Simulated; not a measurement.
Run this with the Python package of the program (0.2.0) and show what comes out.

The script, `c2h5bclfs_energy.py`:
```python
'''Electronic structure of the C2H5BClFS molecule.'''

from pathlib import Path
import warnings

import dft
from ase import Atoms
import numpy as np


def main() -> None:
    warnings.simplefilter('ignore', dft.DeckWarning)

    atoms = Atoms(['F', 'C', 'S', 'B', 'C', 'Cl', 'H', 'H', 'H', 'H', 'H'], positions=[
        (-1.4769, -0.6377, 1.7751),
        (-1.1306, -0.0656, 0.5505),
        (-2.3808, -0.4946, -0.7357),
        (0.3684, -0.6524, 0.1571),
        (1.5594, 0.2747, -0.0536),
        (1.2951, 1.3837, -1.4225),
        (-1.0391, 1.0442, 0.6463),
        (-1.7235, 0.3616, -1.695),
        (0.426, -1.8165, 0.0992),
        (1.7211, 0.8846, 0.9059),
        (2.4464, -0.3389, -0.2068),
    ])
    geometry = dft.Crystal.molecule_from_ase(atoms)

    calc = (
        geometry.calculation()
        .basis(gaussian='def2-SVP')
        .functional('B3LYP', dispersion='d4')
        .accuracy('high')
        .forces()
        .orbitals()
    )
    res = calc.run(runs_dir='c2h5bclfs_runs')
    report = res.report

    print(f'E = {report["free_energy_ev"]:.6f} eV = {report["free_energy_ev"] / 27.211386246:.7f} Ha')
    print('converged:', report['converged'], ' doubts:', report['published_state_doubts'] or 'none')

    state = report['mean_field']['state']
    print(f'mean field: {state["energy"]["hartree"]:.7f} Ha, <S^2> = {abs(state["spin_squared"]):.4f}, stability: {state.get("stability", {}).get("kind")}')

    symbols = [site.symbol for site in geometry.cartesian_sites]
    forces = np.array(report['forces_ev_ang'])
    print('largest force', round(float(np.linalg.norm(forces, axis=1).max()), 4), 'eV/A, rms', round(float(np.sqrt((forces ** 2).mean())), 4))

    charges = report['charge_distribution']
    dipole = np.array(charges['dipole_moment_e_ang']) * 4.803205
    print('dipole (D): {:.3f} {:.3f} {:.3f}, length {:.3f}'.format(*dipole, np.linalg.norm(dipole)))
    print('atom  Mulliken   Lowdin')
    for symbol, m, l in zip(symbols, charges['mulliken_charges_e'], charges['lowdin_charges_e']):
        print(f'{symbol:4s} {m:9.3f} {l:8.3f}')

    lines = Path(report['orbitals_path']).read_text().splitlines()
    field_of = lambda key: [line.split('=')[1].strip() for line in lines if line.startswith(key)]
    orbitals = [(27.211386 * float(e), s, float(n)) for e, s, n in zip(field_of('Ene='), field_of('Spin='), field_of('Occup='))]
    homo = max(e for e, _, n in orbitals if n > 0.5)
    lumo = min(e for e, _, n in orbitals if n < 0.5)
    for e, spin, n in sorted(orbitals):
        if homo - 6 < e < lumo + 5:
            print(f'{spin:6s} {e:10.3f} eV  occupation {n:.0f}')


if __name__ == '__main__':
    main()
```

```console
$ python c2h5bclfs_energy.py
E = -28895.337642 eV = -1061.8840724 Ha
converged: True  doubts: none
mean field: -1061.8681130 Ha, <S^2> = 0.0000, stability: minimum
largest force 2.9996 eV/A, rms 0.9191
dipole (D): 1.993 0.840 -0.220, length 2.174
atom  Mulliken   Lowdin
F       -0.258    0.025
C        0.172   -0.119
S       -0.069    0.237
B        0.025   -0.311
C       -0.008   -0.082
Cl      -0.142    0.220
H        0.038   -0.017
H        0.071    0.005
H        0.012   -0.011
H        0.087    0.047
H        0.071    0.005
Alpha     -12.094 eV  occupation 2
Alpha     -11.825 eV  occupation 2
Alpha     -10.607 eV  occupation 2
Alpha     -10.355 eV  occupation 2
Alpha      -9.364 eV  occupation 2
Alpha      -8.844 eV  occupation 2
Alpha      -8.420 eV  occupation 2
Alpha      -8.283 eV  occupation 2
Alpha      -6.550 eV  occupation 2
Alpha      -2.239 eV  occupation 0
Alpha      -0.058 eV  occupation 0
Alpha       0.816 eV  occupation 0
Alpha       1.460 eV  occupation 0
Alpha       2.091 eV  occupation 0
Alpha       2.416 eV  occupation 0
```

What to keep in mind:
- The settings weren't tested for convergence.
- The geometry is a force-field or estimated start, not a minimum of this method, and the basis set is short of its limit.
- The Löwdin charges here are taken after orthogonalising the functions within each atom; they differ from plain Löwdin charges, and their signs can be unphysical.
- Alpha marks a spatial orbital of a restricted run, filled by both spins.
- b3lyp holds the VWN-RPA fit, as in Gaussian; the form of ORCA and Turbomole is b3lyp5.
- Levels such as HOMO and LUMO are orbital energies: with these approximate functionals they aren't the ionisation energy and electron affinity, and their gap isn't the fundamental gap.
- The whole script took 24 s on 1 thread of Arm Neoverse V1 (shared host), peak memory 0.58 GiB.

(Lines on the test bed's own set-up are left out of the output.)
